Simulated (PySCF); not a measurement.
# CH₈B₂SSi: core binding energies at several levels of theory, part 4 of 4

PySCF 2.14.0. Atoms count from 0. The steps go on from the part before.

## (9) Core-electron binding energies: SCAN, X2C

What the job is given:

```
{"job": {"kind": "xps", "basis": "def2-TZVP"}, "charge": 0, "multiplicity": 1}
B     -1.720508     0.959192     0.349396
C     -1.092526    -0.463245     0.388446
B     -0.578747    -0.675129    -1.079686
S      1.111031    -0.496299    -1.659469
Si     2.236588     0.006341     0.122213
H     -2.781829     1.143696    -0.200967
H     -1.138452     1.909139     0.820853
H     -1.898058    -1.208403     0.514960
H     -0.311678    -0.579651     1.154007
H     -1.349537    -0.945464    -1.969546
H      2.225416    -1.128295     1.091229
H      3.629801     0.257954    -0.341062
H      1.685635     1.228909     0.773626
```

Method: delta-SCF UKS SCAN, def2-TZVP on the ionised atom, pcseg-1 elsewhere, spin-free X2C.

Log:

```text
ground state, core basis on atom 0 (B), 135 functions
  cycle   1  E = -781.74864198  |g| = 4.21e-01
  cycle   2  E = -781.71512741  |g| = 5.25e-01
  cycle   3  E = -781.79989738  |g| = 4.71e-02
  cycle   4  E = -781.80034409  |g| = 3.39e-02
  cycle   5  E = -781.80073060  |g| = 5.76e-03
  cycle   6  E = -781.80073826  |g| = 2.51e-03
  cycle   7  E = -781.80074136  |g| = 6.35e-04
  cycle   8  E = -781.80073947  |g| = 1.21e-04
  E(ground) = -781.84998631 Eh
hole in B 1s of atom 0
  cycle   1  E = -774.17723660  |g| = 1.13e+00
  cycle   2  E = -772.44220036  |g| = 1.68e+00
  cycle   3  E = -774.29025583  |g| = 6.00e-01
  cycle   4  E = -774.54437828  |g| = 2.32e-01
  cycle   5  E = -774.56027548  |g| = 1.71e-01
  cycle   6  E = -774.57903991  |g| = 6.26e-02
  cycle   7  E = -774.58223825  |g| = 1.77e-02
  cycle   8  E = -774.58267267  |g| = 9.22e-03
  cycle   9  E = -774.58285483  |g| = 1.35e-02
  cycle  10  E = -774.58304907  |g| = 6.34e-03
  cycle  11  E = -774.58308635  |g| = 3.96e-03
  cycle  12  E = -774.58310218  |g| = 9.81e-04
  cycle  13  E = -774.58310312  |g| = 4.65e-04
  E(ion) = -774.63335635 Eh   <S^2> = 0.9759   hole on atom = 1.000   binding energy = 196.375 eV
ground state, core basis on atom 1 (C), 135 functions
  cycle   1  E = -781.80769109  |g| = 1.61e-02
  cycle   2  E = -781.80764467  |g| = 1.99e-02
  cycle   3  E = -781.80775119  |g| = 2.12e-03
  cycle   4  E = -781.80775350  |g| = 1.74e-03
  cycle   5  E = -781.80775532  |g| = 2.24e-04
  E(ground) = -781.85605812 Eh
hole in C 1s of atom 1
  cycle   1  E = -770.57810028  |g| = 1.47e+00
  cycle   2  E = -769.70753266  |g| = 1.75e+00
  cycle   3  E = -770.96356666  |g| = 5.15e-01
  cycle   4  E = -771.01908876  |g| = 4.06e-01
  cycle   5  E = -771.13289462  |g| = 6.09e-02
  cycle   6  E = -771.13506490  |g| = 1.56e-02
  cycle   7  E = -771.13523577  |g| = 6.42e-03
  cycle   8  E = -771.13526258  |g| = 1.58e-03
  cycle   9  E = -771.13526587  |g| = 5.69e-04
  cycle  10  E = -771.13526552  |g| = 2.52e-04
  E(ion) = -771.18143667 Eh   <S^2> = 0.7639   hole on atom = 1.000   binding energy = 290.471 eV
ground state, core basis on atom 2 (B), 135 functions
  cycle   1  E = -781.80256071  |g| = 4.02e-02
  cycle   2  E = -781.80153116  |g| = 6.70e-02
  cycle   3  E = -781.80299374  |g| = 6.91e-03
  cycle   4  E = -781.80300783  |g| = 2.99e-03
  cycle   5  E = -781.80300889  |g| = 4.31e-04
  E(ground) = -781.85277265 Eh
hole in B 1s of atom 2
  cycle   1  E = -774.16072385  |g| = 1.15e+00
  cycle   2  E = -772.27845168  |g| = 1.89e+00
  cycle   3  E = -774.39171070  |g| = 4.92e-01
  cycle   4  E = -774.49057027  |g| = 3.53e-01
  cycle   5  E = -774.56070190  |g| = 1.60e-01
  cycle   6  E = -774.57973384  |g| = 3.70e-02
  cycle   7  E = -774.58074778  |g| = 1.46e-02
  cycle   8  E = -774.58096821  |g| = 6.67e-03
  cycle   9  E = -774.58106032  |g| = 5.52e-03
  cycle  10  E = -774.58111399  |g| = 3.01e-03
  cycle  11  E = -774.58113058  |g| = 1.34e-03
  cycle  12  E = -774.58113298  |g| = 4.44e-04
  E(ion) = -774.63305560 Eh   <S^2> = 0.8443   hole on atom = 1.000   binding energy = 196.459 eV
ground state, core basis on atom 3 (S), 137 functions
  cycle   1  E = -781.82462554  |g| = 3.90e-02
  cycle   2  E = -781.82421350  |g| = 4.95e-02
  cycle   3  E = -781.82504123  |g| = 8.70e-03
  cycle   4  E = -781.82505481  |g| = 3.54e-03
  cycle   5  E = -781.82505497  |g| = 8.03e-04
  cycle   6  E = -781.82505721  |g| = 2.32e-04
  E(ground) = -781.86025298 Eh
hole in S 1s of atom 3
  cycle   1  E = -689.56519095  |g| = 3.45e+00
  cycle   2  E = -689.63779674  |g| = 1.83e+00
  cycle   3  E = -690.09188128  |g| = 9.37e-01
  cycle   4  E = -690.63076170  |g| = 2.21e-01
  cycle   5  E = -690.65085250  |g| = 1.16e-01
  cycle   6  E = -690.65916624  |g| = 1.55e-02
  cycle   7  E = -690.65924097  |g| = 9.44e-03
  cycle   8  E = -690.65929529  |g| = 2.18e-03
  cycle   9  E = -690.65929807  |g| = 5.98e-04
  cycle  10  E = -690.65929814  |g| = 1.44e-04
  E(ion) = -690.68768485 Eh   <S^2> = 0.7510   hole on atom = 1.000   binding energy = 2480.932 eV
hole in S 2p of atom 3
  cycle   1  E = -775.12880528  |g| = 1.46e+00
  cycle   2  E = -774.88809980  |g| = 1.27e+00
  cycle   3  E = -775.48014618  |g| = 3.70e-01
  cycle   4  E = -775.56292018  |g| = 1.32e-01
  cycle   5  E = -775.57224790  |g| = 4.88e-02
  cycle   6  E = -775.57367129  |g| = 5.31e-03
  cycle   7  E = -775.57368282  |g| = 3.16e-03
  cycle   8  E = -775.57368944  |g| = 1.07e-03
  cycle   9  E = -775.57368910  |g| = 4.86e-04
  E(ion) = -775.61626908 Eh   <S^2> = 0.7541   hole on atom = 1.001   binding energy = 169.907 eV
  2p3/2 = 169.421 eV   2p1/2 = 170.624 eV
ground state, core basis on atom 4 (Si), 137 functions
  cycle   1  E = -781.83498684  |g| = 4.69e-02
  cycle   2  E = -781.83463654  |g| = 4.64e-02
  cycle   3  E = -781.83511549  |g| = 2.01e-02
  cycle   4  E = -781.83525363  |g| = 1.45e-03
  cycle   5  E = -781.83525310  |g| = 7.40e-04
  cycle   6  E = -781.83525415  |g| = 1.57e-04
  E(ground) = -781.84183257 Eh
hole in Si 1s of atom 4
  cycle   1  E = -712.85967143  |g| = 2.95e+00
  cycle   2  E = -712.43507922  |g| = 1.91e+00
  cycle   3  E = -713.19355949  |g| = 8.52e-01
  cycle   4  E = -713.75051751  |g| = 2.67e-01
  cycle   5  E = -713.79374983  |g| = 1.12e-01
  cycle   6  E = -713.80157645  |g| = 3.13e-02
  cycle   7  E = -713.80217017  |g| = 1.02e-02
  cycle   8  E = -713.80223386  |g| = 4.38e-03
  cycle   9  E = -713.80224568  |g| = 1.12e-03
  cycle  10  E = -713.80224695  |g| = 4.77e-04
  E(ion) = -713.81846070 Eh   <S^2> = 0.7527   hole on atom = 1.000   binding energy = 1851.010 eV
hole in Si 2p of atom 4
  cycle   1  E = -777.53389619  |g| = 1.18e+00
  cycle   2  E = -777.09600084  |g| = 1.21e+00
  cycle   3  E = -777.72186392  |g| = 4.12e-01
  cycle   4  E = -777.84681314  |g| = 1.25e-01
  cycle   5  E = -777.85637036  |g| = 4.75e-02
  cycle   6  E = -777.85786611  |g| = 1.13e-02
  cycle   7  E = -777.85794823  |g| = 2.23e-03
  cycle   8  E = -777.85795187  |g| = 1.13e-03
  cycle   9  E = -777.85795118  |g| = 3.24e-04
  E(ion) = -777.87820787 Eh   <S^2> = 0.7528   hole on atom = 1.003   binding energy = 107.856 eV
  2p3/2 = 107.620 eV   2p1/2 = 108.232 eV
```

Wall time 37 s (1 thread of Arm Neoverse V1, shared host); peak memory 0.55 GiB.

Binding energies by hole, beside the orbital energy of the ground state; the difference holds orbital relaxation and, for a density functional, its self-interaction error:

```
       hole  stands for               environment  ΔSCF (eV; 2p as the shell's mean)  −ε (eV)   ⟨S²⟩
  B1s on B0          B0    boron bonded to C, 2 H                  196.37 (doubtful)    180.5  0.976
  C1s on C1          C1     sp3 CH2 bonded to 2 B                             290.47    273.2  0.764
  B1s on B2          B2   boron bonded to C, S, H                             196.46    181.0  0.844
  S1s on S3          S3    sulfur bonded to B, Si                            2480.93   2416.2  0.751
  S2p on S3          S3    sulfur bonded to B, Si                             169.82    158.4  0.754
Si1s on Si4         Si4  silicon bonded to S, 3 H                            1851.01   1795.1  0.753
Si2p on Si4         Si4  silicon bonded to S, 3 H                             107.82     97.1  0.753
```

Doubtful: the ion did not converge, its hole moved, or its ⟨S²⟩ is well above 0.75.

With the spin-orbit splitting: S3 2p3/2 169.42, 2p1/2 170.62 eV; Si4 2p3/2 107.62, 2p1/2 108.23 eV. The table gives each 2p level as the mean over the whole 2p shell (two parts 2p3/2, one part 2p1/2), which differs a little from the single hole in the log.

## (10) Core-electron binding energies: SCAN, non-relativistic

Same as in step 9 but for these lines:

```diff
@@ -1,2 +1,2 @@
-{"job": {"kind": "xps", "basis": "def2-TZVP"}, "charge": 0, "multiplicity": 1}
+{"job": {"kind": "xps", "x2c": false}, "charge": 0, "multiplicity": 1}
 B     -1.720508     0.959192     0.349396
```

Level: delta-SCF UKS SCAN, pcX-2 on the ionised atom, pcseg-1 elsewhere, non-relativistic.

Log:

```text
ground state, core basis on atom 0 (B), 149 functions
  cycle   1  E = -780.19900971  |g| = 4.18e-01
  cycle   2  E = -780.16636699  |g| = 5.19e-01
  cycle   3  E = -780.24882700  |g| = 5.03e-02
  cycle   4  E = -780.24930580  |g| = 3.65e-02
  cycle   5  E = -780.24975266  |g| = 5.58e-03
  cycle   6  E = -780.24976432  |g| = 2.33e-03
  cycle   7  E = -780.24976504  |g| = 6.79e-04
  cycle   8  E = -780.24976467  |g| = 1.29e-04
  E(ground) = -780.29963457 Eh
hole in B 1s of atom 0
  cycle   1  E = -772.62819091  |g| = 1.15e+00
  cycle   2  E = -770.79411271  |g| = 1.88e+00
  cycle   3  E = -772.82012382  |g| = 5.31e-01
  cycle   4  E = -772.81822119  |g| = 5.21e-01
  cycle   5  E = -773.02545975  |g| = 1.53e-01
  cycle   6  E = -773.04044509  |g| = 1.01e-01
  cycle   7  E = -773.04592228  |g| = 5.71e-02
  cycle   8  E = -773.04841512  |g| = 1.86e-02
  cycle   9  E = -773.04878195  |g| = 9.62e-03
  cycle  10  E = -773.04888055  |g| = 5.88e-03
  cycle  11  E = -773.04890388  |g| = 4.10e-03
  cycle  12  E = -773.04891282  |g| = 3.28e-03
  cycle  13  E = -773.04892295  |g| = 7.92e-04
  cycle  14  E = -773.04892225  |g| = 3.79e-04
  E(ion) = -773.09891970 Eh   <S^2> = 1.0036   hole on atom = 1.000   binding energy = 195.941 eV
ground state, core basis on atom 1 (C), 149 functions
  cycle   1  E = -780.25748234  |g| = 4.00e-02
  cycle   2  E = -780.25743934  |g| = 1.97e-02
  cycle   3  E = -780.25747583  |g| = 1.56e-02
  cycle   4  E = -780.25754121  |g| = 2.06e-03
  cycle   5  E = -780.25754410  |g| = 2.82e-04
  E(ground) = -780.30571777 Eh
hole in C 1s of atom 1
  cycle   1  E = -769.02955929  |g| = 1.51e+00
  cycle   2  E = -768.13366836  |g| = 1.89e+00
  cycle   3  E = -769.46125661  |g| = 4.71e-01
  cycle   4  E = -769.46602457  |g| = 4.37e-01
  cycle   5  E = -769.60011965  |g| = 6.27e-02
  cycle   6  E = -769.60216901  |g| = 1.47e-02
  cycle   7  E = -769.60229265  |g| = 8.24e-03
  cycle   8  E = -769.60234062  |g| = 1.69e-03
  cycle   9  E = -769.60234394  |g| = 6.59e-04
  cycle  10  E = -769.60234567  |g| = 2.60e-04
  E(ion) = -769.64871950 Eh   <S^2> = 0.7655   hole on atom = 1.000   binding energy = 289.992 eV
ground state, core basis on atom 2 (B), 149 functions
  cycle   1  E = -780.25074732  |g| = 4.54e-02
  cycle   2  E = -780.25000584  |g| = 5.70e-02
  cycle   3  E = -780.25101073  |g| = 1.48e-02
  cycle   4  E = -780.25107452  |g| = 4.83e-03
  cycle   5  E = -780.25108127  |g| = 5.89e-04
  cycle   6  E = -780.25108133  |g| = 1.63e-04
  E(ground) = -780.30148574 Eh
hole in B 1s of atom 2
  cycle   1  E = -772.60991145  |g| = 1.17e+00
  cycle   2  E = -770.63849051  |g| = 2.07e+00
  cycle   3  E = -772.90985195  |g| = 4.17e-01
  cycle   4  E = -772.91241973  |g| = 4.29e-01
  cycle   5  E = -773.02901292  |g| = 1.43e-01
  cycle   6  E = -773.04389974  |g| = 3.62e-02
  cycle   7  E = -773.04485528  |g| = 1.60e-02
  cycle   8  E = -773.04509119  |g| = 7.65e-03
  cycle   9  E = -773.04517609  |g| = 6.38e-03
  cycle  10  E = -773.04522794  |g| = 3.30e-03
  cycle  11  E = -773.04524803  |g| = 1.04e-03
  cycle  12  E = -773.04524872  |g| = 3.69e-04
  E(ion) = -773.09694914 Eh   <S^2> = 0.8595   hole on atom = 1.000   binding energy = 196.045 eV
ground state, core basis on atom 3 (S), 160 functions
  cycle   1  E = -780.28595086  |g| = 4.88e-02
  cycle   2  E = -780.28561686  |g| = 5.22e-02
  cycle   3  E = -780.28622972  |g| = 1.11e-02
  cycle   4  E = -780.28626542  |g| = 4.44e-03
  cycle   5  E = -780.28627031  |g| = 1.45e-03
  cycle   6  E = -780.28627082  |g| = 2.09e-04
  E(ground) = -780.32184292 Eh
hole in S 1s of atom 3
  cycle   1  E = -688.33987705  |g| = 5.04e+00
  cycle   2  E = -688.51814522  |g| = 2.21e+00
  cycle   3  E = -688.71815742  |g| = 1.17e+00
  cycle   4  E = -689.48616626  |g| = 3.52e-01
  cycle   5  E = -689.54871556  |g| = 1.39e-01
  cycle   6  E = -689.55875987  |g| = 3.95e-02
  cycle   7  E = -689.55945851  |g| = 8.95e-03
  cycle   8  E = -689.55948277  |g| = 6.62e-03
  cycle   9  E = -689.55950912  |g| = 9.63e-04
  cycle  10  E = -689.55950988  |g| = 3.08e-04
  E(ion) = -689.58539275 Eh   <S^2> = 0.7512   hole on atom = 1.000   binding energy = 2469.065 eV
hole in S 2p of atom 3
  cycle   1  E = -773.59848826  |g| = 1.52e+00
  cycle   2  E = -773.39983874  |g| = 1.34e+00
  cycle   3  E = -773.97844669  |g| = 3.39e-01
  cycle   4  E = -774.03993652  |g| = 1.38e-01
  cycle   5  E = -774.04949765  |g| = 5.43e-02
  cycle   6  E = -774.05110960  |g| = 1.10e-02
  cycle   7  E = -774.05116998  |g| = 4.19e-03
  cycle   8  E = -774.05117818  |g| = 1.37e-03
  cycle   9  E = -774.05117815  |g| = 5.34e-04
  cycle  10  E = -774.05117891  |g| = 1.49e-04
  E(ion) = -774.09318873 Eh   <S^2> = 0.7544   hole on atom = 1.001   binding energy = 169.490 eV
  2p3/2 = 169.003 eV   2p1/2 = 170.213 eV
ground state, core basis on atom 4 (Si), 160 functions
  cycle   1  E = -780.29466484  |g| = 2.81e-02
  cycle   2  E = -780.29441797  |g| = 3.30e-02
  cycle   3  E = -780.29474796  |g| = 1.10e-02
  cycle   4  E = -780.29479044  |g| = 1.87e-03
  cycle   5  E = -780.29479030  |g| = 4.12e-04
  E(ground) = -780.30216605 Eh
hole in Si 1s of atom 4
  cycle   1  E = -711.50622457  |g| = 4.32e+00
  cycle   2  E = -711.17544051  |g| = 2.28e+00
  cycle   3  E = -711.82883665  |g| = 9.78e-01
  cycle   4  E = -712.45447019  |g| = 3.93e-01
  cycle   5  E = -712.55417465  |g| = 1.24e-01
  cycle   6  E = -712.56242590  |g| = 4.92e-02
  cycle   7  E = -712.56390040  |g| = 1.37e-02
  cycle   8  E = -712.56400967  |g| = 5.18e-03
  cycle   9  E = -712.56402807  |g| = 2.11e-03
  cycle  10  E = -712.56402998  |g| = 4.88e-04
  E(ion) = -712.57982507 Eh   <S^2> = 0.7529   hole on atom = 1.000   binding energy = 1842.819 eV
hole in Si 2p of atom 4
  cycle   1  E = -775.99650549  |g| = 1.23e+00
  cycle   2  E = -775.59320329  |g| = 1.27e+00
  cycle   3  E = -776.21169137  |g| = 3.84e-01
  cycle   4  E = -776.31350299  |g| = 1.33e-01
  cycle   5  E = -776.32447961  |g| = 4.58e-02
  cycle   6  E = -776.32584047  |g| = 1.19e-02
  cycle   7  E = -776.32592365  |g| = 3.34e-03
  cycle   8  E = -776.32593038  |g| = 1.15e-03
  cycle   9  E = -776.32593047  |g| = 3.81e-04
  E(ion) = -776.34580903 Eh   <S^2> = 0.7531   hole on atom = 1.002   binding energy = 107.658 eV
  2p3/2 = 107.420 eV   2p1/2 = 108.037 eV
```

Run time: 39 s. Hardware: 1 thread of Arm Neoverse V1, shared host; peak memory 0.55 GiB.

Binding energies by hole, beside the orbital energy of the ground state; the difference holds orbital relaxation and, for a density functional, its self-interaction error:

```
       hole  stands for               environment  ΔSCF (eV; 2p as the shell's mean)  −ε (eV)   ⟨S²⟩
  B1s on B0          B0    boron bonded to C, 2 H                  195.94 (doubtful)    180.5  1.004
  C1s on C1          C1     sp3 CH2 bonded to 2 B                             289.99    273.2  0.766
  B1s on B2          B2   boron bonded to C, S, H                  196.05 (doubtful)    181.0  0.859
  S1s on S3          S3    sulfur bonded to B, Si                            2469.06   2407.6  0.751
  S2p on S3          S3    sulfur bonded to B, Si                             169.41    158.2  0.754
Si1s on Si4         Si4  silicon bonded to S, 3 H                            1842.82   1790.0  0.753
Si2p on Si4         Si4  silicon bonded to S, 3 H                             107.63     97.0  0.753
```

Doubtful: the ion did not converge, its hole moved, or its ⟨S²⟩ is well above 0.75.

With the spin-orbit splitting: S3 2p3/2 169.00, 2p1/2 170.21 eV; Si4 2p3/2 107.42, 2p1/2 108.04 eV. The table gives each 2p level as the mean over the whole 2p shell (two parts 2p3/2, one part 2p1/2), which differs a little from the single hole in the log.

## (11) Summary of results

What follows sums up all 4 parts.

| quantity | value |
| --- | --- |
| point group | C1 |
| rotational constants (main isotopes) | 4.41, 1.97, 1.53 GHz |
| C1s binding energies, SCAN/pcX-2 | C1 290.09 eV |
| S1s binding energies, SCAN/pcX-2 | S3 2476.79 eV |
| S2p binding energies, SCAN/pcX-2 | S3 169.38 eV |
| Si1s binding energies, SCAN/pcX-2 | Si4 1847.16 eV |
| Si2p binding energies, SCAN/pcX-2 | Si4 107.58 eV |
| C1s binding energies, B3LYP/pcX-2 | C1 290.12 eV |
| B1s binding energies, B3LYP/pcX-2 (standing for 1 of 2 atoms) | B2 196.35 eV |
| S1s binding energies, B3LYP/pcX-2 | S3 2474.61 eV |
| S2p binding energies, B3LYP/pcX-2 | S3 169.09 eV |
| Si1s binding energies, B3LYP/pcX-2 | Si4 1845.78 eV |
| Si2p binding energies, B3LYP/pcX-2 | Si4 107.50 eV |
| C1s binding energies, PBE0/pcX-2 | C1 289.64 eV |
| B1s binding energies, PBE0/pcX-2 (standing for 1 of 2 atoms) | B2 195.75 eV |
| S1s binding energies, PBE0/pcX-2 | S3 2474.02 eV |
| S2p binding energies, PBE0/pcX-2 | S3 168.94 eV |
| Si1s binding energies, PBE0/pcX-2 | Si4 1844.95 eV |
| Si2p binding energies, PBE0/pcX-2 | Si4 107.19 eV |
| C1s binding energies, PBE/pcX-2 | C1 289.28 eV |
| B1s binding energies, PBE/pcX-2 (standing for 1 of 2 atoms) | B2 195.23 eV |
| S1s binding energies, PBE/pcX-2 | S3 2472.73 eV |
| S2p binding energies, PBE/pcX-2 | S3 168.61 eV |
| Si1s binding energies, PBE/pcX-2 | Si4 1843.78 eV |
| Si2p binding energies, PBE/pcX-2 | Si4 106.84 eV |
| C1s binding energies, SCAN/pcX-1 | C1 290.08 eV |
| S1s binding energies, SCAN/pcX-1 | S3 2476.83 eV |
| S2p binding energies, SCAN/pcX-1 | S3 169.51 eV |
| Si1s binding energies, SCAN/pcX-1 | Si4 1847.22 eV |
| Si2p binding energies, SCAN/pcX-1 | Si4 107.73 eV |
| C1s binding energies, SCAN/def2-TZVP | C1 290.47 eV |
| B1s binding energies, SCAN/def2-TZVP (standing for 1 of 2 atoms) | B2 196.46 eV |
| S1s binding energies, SCAN/def2-TZVP | S3 2480.93 eV |
| S2p binding energies, SCAN/def2-TZVP | S3 169.82 eV |
| Si1s binding energies, SCAN/def2-TZVP | Si4 1851.01 eV |
| Si2p binding energies, SCAN/def2-TZVP | Si4 107.82 eV |
| C1s binding energies, SCAN/pcX-2, non-relativistic | C1 289.99 eV |
| S1s binding energies, SCAN/pcX-2, non-relativistic | S3 2469.06 eV |
| S2p binding energies, SCAN/pcX-2, non-relativistic | S3 169.41 eV |
| Si1s binding energies, SCAN/pcX-2, non-relativistic | Si4 1842.82 eV |
| Si2p binding energies, SCAN/pcX-2, non-relativistic | Si4 107.63 eV |
| property runs in this session | 8, of which 1 failed and 0 gave unsound results |

Single values in the summary come from the first run of each kind that ended normally (SCAN/pcX-2), which need not be the best level. Over 8 steps the energy fell by 0.170 eV; of the close pairs, B2–H9 changed most, 1.146 to 1.208 Å.
